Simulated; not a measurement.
# Sn2SeS (ordered alloy on rocksalt lattice): Wannier functions and tight-binding models, part 3 of 4

Where do the localised orbitals of Sn2SeS (ordered alloy on rocksalt lattice) sit, how far are they spread, and how do the settings change that? Plan: PBE, anion s p, 6×6×6; PBE, anion s p, 4×4×4; PBE, anion p, 6×6×6; PBE, all s p, disentangled, 6×6×6; r2SCAN, anion s p, 6×6×6; r2SCAN, all s p, disentangled, 6×6×6; r2SCAN, anion p, 6×6×6 (level, trial orbitals, Wannier mesh).

Plane waves, PAW; no spin-orbit coupling unless a run is so named. The steps go on from the part before.

## 5. PBE, all s p, disentangled, 6×6×6

Input file input.yaml:

```yaml
crystal:
  lattice:
    - [2.0901542605, 1.206751125, 6.8119167978]
    - [-2.0901542605, 1.206751125, 6.8119167978]
    - [0.0, -2.41350225, 6.8119167978]
  atoms:
    - { symbol: S, position: [1.0, 0.0, 0.0] }
    - { symbol: Se, position: [0.5, 0.5, 0.5] }
    - { symbol: Sn, position: [0.2533390305, 0.2533390305, 0.2533390305] }
    - { symbol: Sn, position: [0.7466609695, 0.7466609695, 0.7466609695] }
kpoints:
  mp_grid: { grid: [6, 6, 6] }
  band_path:
    path:
      - [[0.0, 0.0, 0.0], [0.5, 0.5, 0.5], [0.8124112226092, 0.1875887773908, 0.5]]
      - [[0.5, -0.1875887773908, 0.1875887773908], [0.5, -1.692070913225e-16, -1.919159472877e-16], [0.0, 0.0, 0.0], [0.3437943886954, -0.3437943886954, 3.131360016649e-18]]
      - [[0.6562056113046, -3.791991936279e-17, 0.3437943886954], [0.5, 9.014601695994e-17, 0.5], [0.0, 0.0, 0.0]]
    npoints: 10
hamiltonian:
  xc: pbe
scf:
  occupations: { method: fermi_dirac, width: 0.02 }
  n_extra_bands: 16
output:
  forces: false
  stress: false
  eigenvalues: true
  wannier:
    kmesh: [6, 6, 6]
    projections:
      - { species: S, l: s, shell: 3 }
      - { species: S, l: p, shell: 3 }
      - { species: Se, l: s, shell: 4 }
      - { species: Se, l: p, shell: 4 }
      - { species: Sn, l: s, shell: 5 }
      - { species: Sn, l: p, shell: 5 }
    minimise: true
    write_hr: true
    conv_tol: 1.0e-08
    max_iter: 3000
    disentanglement: { window: [-17.09, 25.48], frozen_window: [0.91, 10.98] }
  write_density: true
  write_potential: true
  elf: true
  volumetric_format: npy
```

The run is started by

```console
$ dft run input.yaml --threads 4 --pin off --max-ram 3686MiB --backend cpu --events-out ev --progress --plain --runs-dir out
```

What it wrote:

```text
Warning: RAYON_NUM_THREADS=4 ignored (pool sized by the plan → 4); use --threads N
basis.fft_grid_basis auto: the FFT boxes are laid along the combinations [[1, -1, 0], [0, 1, 0], [0, -1, 1]] of the cell's own vectors, 4.180, 7.227 and 4.180 Å long. The dense box has 30×50×30 points. Along the cell's own vectors, as sized, it would have 50×50×50, 2.78 times as many. Of the 12 symmetry operations that the crystal satisfies within crystal.symmetry.tolerance (time reversal apart; of a slab, those that keep its plane) the dense box along the cell's own vectors carries 12, and the one as laid loses 8 of those. basis.fft_grid_basis: typed keeps the cell's own vectors: state it where this run's energies or levels are differenced outside the engine with another run's, or held beside a run that keeps those vectors. Those combinations have planes normal to reciprocal vector 3, as the cell's own vectors have. Each planar average written beside output.write_density, output.write_potential has a row for each plane of the box: 30. The volumetric files lie along those combinations, not along the cell's own vectors: a cube or XSF file states them, and fields.json those of NumPy files.
scf.n_extra_bands = 16 over 25 filled bands (N_el = 50.0): the run solves 41 bands
Engine: dft, aarch64-unknown-linux-gnu
Pseudopotentials: kind: paw
Pseudopotential: S, paw, valence charge 6, recommended cutoff 420 eV (normal), S.paw
Pseudopotential: Se, paw, valence charge 16, recommended cutoff 420 eV (normal), Se.paw
Pseudopotential: Sn, paw, valence charge 14, recommended cutoff 420 eV (normal), Sn.paw
Functional definition: PBE
  parameter kappa = 0.804
  parameter beta = 0.06672455060314922
  exchange = pbe_x(kappa = kappa, mu = beta*pi^2/3)
  correlation = pbe_c(beta = beta)
Crystal: 4 atoms, lattice volume = 103.090 Å³
Basis set: ecut = 420 eV, 1973 PW (Γ), FFT grids on a1−a2, a2, −a2+a3
Bands: 41, of which v1, the nominal top of the filled ones, is band 25 counted from 1 (24 counted from 0)
Symmetry: 12 space group operations
Space group: R-3m (ITA 166), of the structure as read, at distance tolerance 4.7e-5 Å
k-points: 32 of 216
Non-local potential: S, projectors of the file, l = 0: 2, l = 1: 2, l = 2: 2
Non-local potential: Se, projectors of the file, l = 0: 2, l = 1: 2, l = 2: 3, l = 3: 1
Non-local potential: Sn, projectors of the file, l = 0: 2, l = 1: 2, l = 2: 2, l = 3: 2
PAW form: soft (Blöchl's): semilocal exchange-correlation on the pseudo side does not see the compensation charge
PAW one-centre angular grid: S, 110 points (default); XC on 64 Gauss nodes
PAW one-centre angular grid: Se, 590 points (default); XC on 64 Gauss nodes
PAW one-centre angular grid: Sn, 590 points (default); XC on 64 Gauss nodes
Initial density: superposition of atomic densities (neutral atoms: chi_scale 0, normalization atom), corrected by the library's trained network
Initial wavefunctions: pseudopotential atomic-orbital guess
Functional: x = pbe(κ = 0.804, μ = 0.2195149727645171), c = pbe(β = 0.06672455060314922)
SCF iter   1: F=—  HF=-18421.253289 eV  |F-HF|=—  |Δ(HF+E_count)|=         —  Δρ=8.39e-4  dr2=1.87e-3  ethr=1.77e-3  ⟨swp⟩=7.2  Hψ=6376  notcnv=0  defer=123
preconditioner: auto → Resta (q_TF=auto, 2.418 Å⁻¹)  ε∞=2.2  [insulator: Δε(μ)=0.566 eV  Ē_g=20.775 eV  σ=0.020 eV  W_gap=1.00  n_scr=28 (ndim 8)  ℏωp=23.1 eV  f_vac=0.003  D(μ)=0.00/eV (n_scr^D=0)  ε∞_Penn≈2.2]
SCF iter   2: F=—  HF=-18421.251502 eV  |F-HF|=—  |Δ(HF+E_count)|=   1.79e-3  Δρ=4.90e-4  dr2=6.07e-4  ethr=3.74e-6  ⟨swp⟩=2.0  Hψ=2352  notcnv=0  defer=257
SCF iter   3: F=—  HF=-18421.251490 eV  |F-HF|=—  |Δ(HF+E_count)|=   1.20e-5  Δρ=2.26e-4  dr2=4.06e-5  ethr=1.21e-6  ⟨swp⟩=2.2  Hψ=1949  notcnv=0  defer=257
SCF iter   4: F=—  HF=-18421.251465 eV  |F-HF|=—  |Δ(HF+E_count)|=   2.46e-5  Δρ=9.61e-5  dr2=7.57e-6  ethr=8.11e-8  ⟨swp⟩=2.8  Hψ=1775  notcnv=0  defer=257
SCF iter   5: F=—  HF=-18421.251462 eV  |F-HF|=—  |Δ(HF+E_count)|=   3.45e-6  Δρ=1.56e-5  dr2=2.90e-7  ethr=1.51e-8  ⟨swp⟩=2.0  Hψ=1672  notcnv=0  defer=257
SCF iter   6: F=-18421.251462 eV  HF=-18421.251462 eV  |F-HF|=2.36e-8  |Δ(HF+E_count)|=   1.74e-8  Δρ=6.31e-6  dr2=3.48e-8  ethr=2.00e-10  ⟨swp⟩=10.1  Hψ=6397  notcnv=0
SCF 1 converged in 6 iterations: F = -18421.251462 eV  dr2 = 3.48e-8
NSCF: frozen V_eff on 73 k-points
NSCF: frozen V_eff on 35 k-points
the Wannier pass solved 35 of the 216 points of its mesh, and has the states at the others by symmetry: states obtained by the crystal's operations at points that were solved too leave a residual of 2.23e-13 eV (read by the count's bands and the next), within 8.33e-6 eV
NSCF: frozen V_eff on 35 k-points
the Wannier pass solved 35 of the 216 points of its mesh, and has the states at the others by symmetry: states obtained by the crystal's operations at points that were solved too leave a residual of 3.61e-13 eV (read by the count's bands and the next), within 8.33e-6 eV
SCF converged after 6 iterations
Free energy (F): -18421.251462 eV
Harris-Foulkes:  -18421.251462 eV  (|F-HF|=2.36e-8)
Internal energy: -18421.251462 eV  (E = F + TS)
E sigma→0 (E₀):  -18421.251462 eV
Entropy (-TS):   -0.000000 eV (-0.000 meV/atom)
Fermi energy:    9.190090 eV
--- Per-component energies (eV) ---
  E_band       = -577.735622
  E_kinetic    = 594.208272
  E_local      = -4587.695497  (includes V_loc(G=0)·N_el)
  E_nonlocal   = -632.881011
  E_hartree    = 2455.764934
  E_xc         = -968.133265
  E_vxc        = -378.950460  (∫ρ·V_xc dr)
  E_paw        = -10776.462104  (= ΣΔE_a)
  E_vpaw       = -483.954221  (= ΣTr[D̂ρ^β])
  E_aug_tail   = -0.000618  (compensation charges beyond the density's cutoff)
  E_ewald      = -4506.052174
  E_smearing   = -0.000000  (= −TS)
  E_closure    = -0.000000  (closes the sum)
  Σ components = -18421.251462   (vs F -18421.251462, Δ=0.00e0)
--- Band table (eV; the first three rows and the last of 32) ---
  k-point 0: bands = ["-38.7983", "-38.7967", "-38.7967", "-38.7874", "-38.7874", "-12.7270", "-12.7270", "-12.7215", "-12.7215", "-12.7185", "-12.7161", "-12.7149", "-12.7149", "-12.7022", "-12.7022", "-5.0364", "-4.0000", "0.7695", "3.9585", "6.3389", "6.3389", "6.5270", "6.9392", "6.9392", "8.9098", "9.5229", "10.2433", "10.2433", "13.4817", "13.4817", "13.4955", "14.8145", "14.8145", "14.8388", "17.0789", "17.0789", "17.1362", "17.4125", "18.6579", "19.0710", "19.0710"]
  k-point 1: bands = ["-38.7982", "-38.7967", "-38.7967", "-38.7874", "-38.7873", "-12.7301", "-12.7226", "-12.7220", "-12.7184", "-12.7184", "-12.7155", "-12.7139", "-12.7135", "-12.7058", "-12.7031", "-4.8474", "-3.9068", "1.0472", "3.0793", "5.2998", "6.1050", "6.3881", "6.6192", "7.5578", "7.9756", "10.1745", "10.8502", "11.3683", "12.4533", "12.8699", "12.9590", "14.3061", "15.8021", "15.8968", "16.5693", "17.6950", "17.7933", "18.1598", "18.5875", "19.0602", "20.3931"]
  k-point 2: bands = ["-38.7982", "-38.7967", "-38.7967", "-38.7874", "-38.7873", "-12.7362", "-12.7273", "-12.7220", "-12.7173", "-12.7143", "-12.7141", "-12.7091", "-12.7075", "-12.7064", "-12.7038", "-4.3648", "-3.7474", "1.5403", "1.9783", "3.9776", "5.7003", "5.9691", "6.1515", "6.9915", "7.5890", "10.6028", "11.4633", "11.7988", "12.3748", "12.4844", "13.7303", "14.0756", "15.4301", "17.7159", "17.8041", "18.2574", "18.2644", "19.6208", "20.1249", "20.7128", "22.2372"]
  k-point 31: bands = ["-38.7983", "-38.7967", "-38.7967", "-38.7874", "-38.7874", "-12.7234", "-12.7234", "-12.7216", "-12.7216", "-12.7178", "-12.7168", "-12.7130", "-12.7130", "-12.7076", "-12.7076", "-4.6720", "-4.5130", "2.1302", "2.2130", "6.3364", "6.3364", "6.8730", "6.8730", "7.8323", "7.8788", "11.1417", "11.1856", "11.3474", "11.3474", "11.5949", "11.5949", "15.0270", "15.3502", "16.0524", "16.0524", "16.3004", "16.3004", "20.2465", "20.2465", "20.4632", "20.4632"]
Wannier search: line search 1 of at most 3000: gauge-dependent spread (as the search counts it) 10.0837311 Å², largest recent change 2.3e0 Å² and fall left 2.4e-3 Å² against conv_tol 1.0e-8 Å², 0 stops escaped
WARN: <dir> 642 periodic images of 638 elements of H(R) lie 4.88e-4 to 1.95e-3 Å beyond their element's nearest image, near the 9.77e-4 Å window within which an element is shared among its images; whether they share it moves the interpolated H(k) by 6.3e-3 eV (Frobenius norm, root mean square over the Brillouin zone); at the model's own mesh points H(k) does not change
```

It took 15 s on 4 threads of Arm Neoverse V2, shared host; peak memory 0.81 GiB.

wannier.win, as written (k points left out):

```
! dft wannier90 interface
! projections by site (counted from 0) and shell: 0 3S, 0 3P, 1 4S, 1 4P, 2 5S, 3 5S, 2 5P, 3 5P
! states of the run's bands (counted from 1): 1-5, 16-50
num_bands = 40
num_wann  = 16
num_iter  = 2000
conv_tol = 1e-8
conv_window = 5
dis_win_min = -17.09
dis_win_max = 25.48
dis_froz_min = 0.91
dis_froz_max = 10.98
dis_num_iter = 10000
guiding_centres = true
write_hr = true

begin unit_cell_cart
Ang
  2.09015426054545  1.2067511249737595  6.8119167978
  -2.09015426054545  1.2067511249737595  6.8119167978
  0.0  -2.413502249947518  6.8119167978
end unit_cell_cart

begin atoms_frac
S  1.0  0.0  0.0
Se  0.5  0.5  0.5
Sn  0.2533390305  0.2533390305  0.2533390305
Sn  0.7466609695  0.7466609695  0.7466609695
end atoms_frac

mp_grid = 6 6 6
```

The windows are typed on the program's own energy scale, on which the last band filled by count tops at 9.09 eV.

The head of wannier.spreads.toml:

```toml
omega_i_ang2 = 21.265196396634337
omega_d_ang2 = 0.0010354117274672002
omega_od_ang2 = 5.068980345041387
omega_total_ang2 = 26.33521215340319
least_projectability = 0.9446222205870046
b_vectors_match_mmn = true
n_iter = 80
converged = true
rejected_fitted_steps = 1
dis_converged = true
dis_n_iter = 298
dis_n_moved = 0
dis_level_miss = 0.007281718846165678
```

The functions (centres in Å, on-site energies from the highest level of the last filled band):

| n | x | y | z | spread (Å²) | on-site (eV) | nearest atoms | distance (Å) |
| --- | --- | --- | --- | --- | --- | --- | --- |
| 1 | 1.711 | 1.425 | 6.972 | 1.137 | -4.395 | S1 | 0.47 |
| 2 | 2.090 | 1.207 | 6.333 | 1.120 | -4.578 | S1 | 0.48 |
| 3 | 2.469 | 1.426 | 6.972 | 1.137 | -4.395 | S1 | 0.47 |
| 4 | 2.091 | 0.769 | 6.972 | 1.137 | -4.395 | S1 | 0.47 |
| 5 | 0.409 | 0.236 | 10.385 | 1.310 | -4.213 | Se2 | 0.50 |
| 6 | 0.000 | 0.000 | 9.717 | 1.292 | -4.245 | Se2 | 0.50 |
| 7 | -0.409 | 0.236 | 10.385 | 1.310 | -4.213 | Se2 | 0.50 |
| 8 | 0.000 | -0.472 | 10.385 | 1.310 | -4.213 | Se2 | 0.50 |
| 9 | -0.535 | -0.309 | 4.965 | 2.070 | -0.648 | Sn3 | 0.65 |
| 10 | -0.535 | 0.309 | 15.470 | 2.070 | -0.647 | Sn4 | 0.65 |
| 11 | 0.000 | 0.000 | 5.832 | 2.081 | -0.670 | Sn3 | 0.65 |
| 12 | 0.535 | -0.309 | 4.965 | 2.070 | -0.648 | Sn3 | 0.65 |
| 13 | 0.000 | 0.617 | 4.965 | 2.070 | -0.648 | Sn3 | 0.65 |
| 14 | 0.000 | 0.000 | 14.604 | 2.082 | -0.664 | Sn4 | 0.65 |
| 15 | 0.535 | 0.309 | 15.470 | 2.070 | -0.647 | Sn4 | 0.65 |
| 16 | 0.000 | -0.617 | 15.470 | 2.070 | -0.647 | Sn4 | 0.65 |

The largest hoppings ⟨m, 0|H|n, R⟩, one of each Hermitian pair (signs follow the phases of the functions):

| m | n | R | distance (Å) | t (eV) |
| --- | --- | --- | --- | --- |
| 6 | 8 | 0 0 0 | 0.82 | -2.809 |
| 5 | 6 | 0 0 0 | 0.82 | 2.809 |
| 6 | 7 | 0 0 0 | 0.82 | -2.809 |
| 5 | 8 | 0 0 0 | 0.82 | 2.753 |
| 7 | 8 | 0 0 0 | 0.82 | -2.753 |
| 5 | 7 | 0 0 0 | 0.82 | 2.753 |
| 2 | 4 | 0 0 0 | 0.77 | -2.649 |
| 1 | 2 | 0 0 0 | 0.77 | 2.649 |

Interpolated bands at the corners of the path, eV from the highest level of the last filled band (the lowest 8 left out):

| point | e9 | e10 | e11 | e12 | e13 | e14 | e15 | e16 |
| --- | --- | --- | --- | --- | --- | --- | --- | --- |
| Γ | -2.15 | -0.18 | 0.44 | 1.16 | 1.16 | 4.40 | 4.40 | 4.42 |
| T | -1.25 | -1.21 | 2.08 | 2.13 | 2.31 | 2.31 | 2.61 | 2.61 |
| H_2 | -1.84 | -1.81 | 1.96 | 1.99 | 3.17 | 3.76 | 4.67 | 5.00 |
| H_0 | -1.84 | -1.81 | 1.96 | 1.99 | 3.17 | 3.76 | 4.67 | 5.00 |
| L | -2.37 | -2.36 | 2.56 | 2.68 | 3.24 | 3.39 | 3.95 | 4.65 |
| Γ | -2.15 | -0.18 | 0.44 | 1.16 | 1.16 | 4.40 | 4.40 | 4.42 |
| S_0 | -2.24 | -1.10 | 1.14 | 2.56 | 2.96 | 3.95 | 4.53 | 5.18 |
| S_2 | -2.24 | -1.10 | 1.14 | 2.57 | 2.96 | 3.95 | 4.53 | 5.18 |
| F | -2.30 | -0.17 | 0.43 | 1.18 | 1.19 | 5.23 | 5.25 | 5.68 |
| Γ | -2.15 | -0.18 | 0.44 | 1.16 | 1.16 | 4.40 | 4.40 | 4.42 |

Along the path each interpolated band stays within 0.04, 0.01, 0.00, 0.00, 0.01, 0.01, 0.01, 0.01, 0.01, 0.02, 0.12, 0.20 and so on, 0.78 at most for the rest, eV of the nearest computed level, from the lowest band up; bands outside the frozen window needn't match, and between the mesh's points a coarse mesh lets the others stray too.

## 6. r2SCAN, anion s p, 6×6×6

Changes to input.yaml since step 5:

```diff
@@ -19,6 +19,6 @@
 hamiltonian:
-  xc: pbe
+  xc: r2scan
 scf:
   occupations: { method: fermi_dirac, width: 0.02 }
-  n_extra_bands: 16
+  n_extra_bands: 6
 output:
@@ -34,4 +34,2 @@
       - { species: Se, l: p, shell: 4 }
-      - { species: Sn, l: s, shell: 5 }
-      - { species: Sn, l: p, shell: 5 }
     minimise: true
@@ -40,3 +38,2 @@
     max_iter: 3000
-    disentanglement: { window: [-17.09, 25.48], frozen_window: [0.91, 10.98] }
   write_density: true
```

The run is started by

```console
$ dft run input.yaml --threads 4 --pin off --max-ram 3686MiB --backend cpu --events-out ev --progress --plain --runs-dir out
```

What it wrote, shortened:

```text
Warning: RAYON_NUM_THREADS=4 ignored (pool sized by the plan → 4); use --threads N
[...]
scf.n_extra_bands = 6 over 25 filled bands (N_el = 50.0): the run solves 31 bands
[...]
Pseudopotentials: kind: paw
Pseudopotential: S, paw, valence charge 6, recommended cutoff 500 eV (meta_gga), S.paw
Pseudopotential: Se, paw, valence charge 16, recommended cutoff 500 eV (meta_gga), Se.paw
[...]
SCF converged after 7 iterations
Free energy (F): -18462.823326 eV
[...]
E sigma→0 (E₀):  -18462.823326 eV
Entropy (-TS):   -0.000000 eV (-0.000 meV/atom)
Fermi energy:    9.296977 eV
[...]
--- Band table (eV; the first three rows and the last of 32) ---
[...]
Wannier search: line search 1 of at most 3000: gauge-dependent spread (as the search counts it) 4.9760588 Å², largest recent change 2.3e-1 Å² and fall left 2.9e-4 Å² against conv_tol 1.0e-8 Å², 0 stops escaped
```

Wall time 9.1 s (4 threads of Arm Neoverse V2, shared host); peak memory 0.78 GiB.

wannier.win names the bands that the functions span: 16-17, combinations of 18-25 (counted from 1; 25 are filled). Combinations are drawn from entangled bands, so such a model needn't follow any one band.

The head of wannier.spreads.toml:

```toml
omega_i_ang2 = 18.214174356822525
omega_d_ang2 = 0.0023120634525673105
omega_od_ang2 = 2.708579534124846
omega_total_ang2 = 20.92506595439994
least_projectability = 0.681908262534143
b_vectors_match_mmn = true
n_iter = 36
converged = true
rejected_fitted_steps = 0
```

The functions (centres in Å, on-site energies from the top of the filled bands):

| n | x | y | z | spread (Å²) | on-site (eV) | nearest atoms | distance (Å) |
| --- | --- | --- | --- | --- | --- | --- | --- |
| 1 | 1.640 | 1.466 | 6.994 | 2.454 | -6.960 | S1 | 0.55 |
| 2 | 2.090 | 1.207 | 6.268 | 2.528 | -6.963 | S1 | 0.54 |
| 3 | 2.540 | 1.466 | 6.994 | 2.454 | -6.960 | S1 | 0.55 |
| 4 | 2.090 | 0.687 | 6.994 | 2.454 | -6.960 | S1 | 0.55 |
| 5 | 0.462 | 0.267 | 10.413 | 2.753 | -6.772 | Se2 | 0.57 |
| 6 | 0.000 | 0.000 | 9.638 | 2.777 | -7.131 | Se2 | 0.58 |
| 7 | -0.462 | 0.267 | 10.413 | 2.753 | -6.772 | Se2 | 0.57 |
| 8 | 0.000 | -0.534 | 10.413 | 2.753 | -6.772 | Se2 | 0.57 |

Along the path each interpolated band stays within 0.02, 0.01, 1.43, 1.60, 0.79, 0.23, 0.60, 0.63 eV of the nearest computed level, from the lowest band up.

Misses of an eV or more mean that the model does not follow those bands.

## 7. r2SCAN, all s p, disentangled, 6×6×6

Changes to input.yaml since step 6:

```diff
@@ -22,3 +22,3 @@
   occupations: { method: fermi_dirac, width: 0.02 }
-  n_extra_bands: 6
+  n_extra_bands: 16
 output:
@@ -34,2 +34,4 @@
       - { species: Se, l: p, shell: 4 }
+      - { species: Sn, l: s, shell: 5 }
+      - { species: Sn, l: p, shell: 5 }
     minimise: true
@@ -38,5 +40,2 @@
     max_iter: 3000
-  write_density: true
-  write_potential: true
-  elf: true
-  volumetric_format: npy
+    disentanglement: { window: [-16.95, 25.55], frozen_window: [1.05, 11.05] }
```

The run is started by

```console
$ dft run input.yaml --threads 4 --pin off --max-ram 3686MiB --backend cpu --events-out ev --progress --plain --runs-dir out
```

What it wrote, shortened:

```text
Warning: RAYON_NUM_THREADS=4 ignored (pool sized by the plan → 4); use --threads N
[...]
scf.n_extra_bands = 16 over 25 filled bands (N_el = 50.0): the run solves 41 bands
[...]
Pseudopotentials: kind: paw
Pseudopotential: S, paw, valence charge 6, recommended cutoff 500 eV (meta_gga), S.paw
Pseudopotential: Se, paw, valence charge 16, recommended cutoff 500 eV (meta_gga), Se.paw
Pseudopotential: Sn, paw, valence charge 14, recommended cutoff 500 eV (meta_gga), Sn.paw
Functional definition: r2SCAN
[...]
Crystal: 4 atoms, lattice volume = 103.090 Å³
[...]
Free energy (F): -18462.823326 eV
[...]
E sigma→0 (E₀):  -18462.823326 eV
Entropy (-TS):   -0.000000 eV (-0.000 meV/atom)
Fermi energy:    9.296992 eV
[...]
--- Band table (eV; the first three rows and the last of 32) ---
[...]
Wannier search: line search 1 of at most 3000: gauge-dependent spread (as the search counts it) 10.1371920 Å², largest recent change 2.3e0 Å² and fall left 2.4e-3 Å² against conv_tol 1.0e-8 Å², 0 stops escaped
WARN: <dir> 256 periodic images of 256 elements of H(R) lie 4.88e-4 to 1.95e-3 Å beyond their element's nearest image, near the 9.77e-4 Å window within which an element is shared among its images; whether they share it moves the interpolated H(k) by 3.5e-3 eV (Frobenius norm, root mean [...]
```

Run time: 24 s. Hardware: 4 threads of Arm Neoverse V2, shared host; peak memory 1 GiB.

The windows are typed on the program's own energy scale, on which the last band filled by count tops at 9.12 eV.

The head of wannier.spreads.toml:

```toml
omega_i_ang2 = 21.263901031060527
omega_d_ang2 = 0.0010717627527917022
omega_od_ang2 = 5.08144750161141
omega_total_ang2 = 26.34642029542473
least_projectability = 0.9447233771543653
b_vectors_match_mmn = true
n_iter = 89
converged = true
rejected_fitted_steps = 0
dis_converged = true
dis_n_iter = 290
dis_n_moved = 0
dis_level_miss = 0.00718236476080363
```

The functions (centres in Å, on-site energies from the top of the filled bands):

| n | x | y | z | spread (Å²) | on-site (eV) | nearest atoms | distance (Å) |
| --- | --- | --- | --- | --- | --- | --- | --- |
| 1 | 2.472 | 0.986 | 6.651 | 1.144 | -4.781 | S1 | 0.47 |
| 2 | 2.090 | 1.207 | 7.294 | 1.129 | -4.976 | S1 | 0.48 |
| 3 | 1.708 | 0.986 | 6.651 | 1.144 | -4.781 | S1 | 0.47 |
| 4 | 2.090 | 1.648 | 6.651 | 1.144 | -4.781 | S1 | 0.47 |
| 5 | 0.411 | -0.237 | 10.050 | 1.313 | -4.576 | Se2 | 0.50 |
| 6 | 0.000 | 0.000 | 10.720 | 1.300 | -4.598 | Se2 | 0.50 |
| 7 | -0.411 | -0.238 | 10.050 | 1.313 | -4.576 | Se2 | 0.50 |
| 8 | 0.000 | 0.474 | 10.050 | 1.312 | -4.576 | Se2 | 0.50 |
| 9 | 0.537 | -0.310 | 4.967 | 2.067 | -0.665 | Sn3 | 0.65 |
| 10 | 0.537 | 0.310 | 15.469 | 2.067 | -0.665 | Sn4 | 0.65 |
| 11 | 0.000 | 0.000 | 5.835 | 2.075 | -0.684 | Sn3 | 0.66 |
| 12 | -0.537 | -0.310 | 4.967 | 2.067 | -0.665 | Sn3 | 0.65 |
| 13 | 0.000 | 0.620 | 4.967 | 2.067 | -0.665 | Sn3 | 0.65 |
| 14 | 0.000 | 0.000 | 14.601 | 2.074 | -0.693 | Sn4 | 0.66 |
| 15 | -0.537 | 0.310 | 15.469 | 2.067 | -0.665 | Sn4 | 0.65 |
| 16 | 0.000 | -0.620 | 15.469 | 2.067 | -0.665 | Sn4 | 0.65 |

Along the path each interpolated band stays within 0.03, 0.01, 0.00, 0.00, 0.01, 0.01, 0.01, 0.01, 0.01, 0.02, 0.13, 0.16 and so on, 0.80 at most for the rest, eV of the nearest computed level, from the lowest band up; bands outside the frozen window needn't match, and between the mesh's points a coarse mesh lets the others stray too.

[end of part 3 of 4]
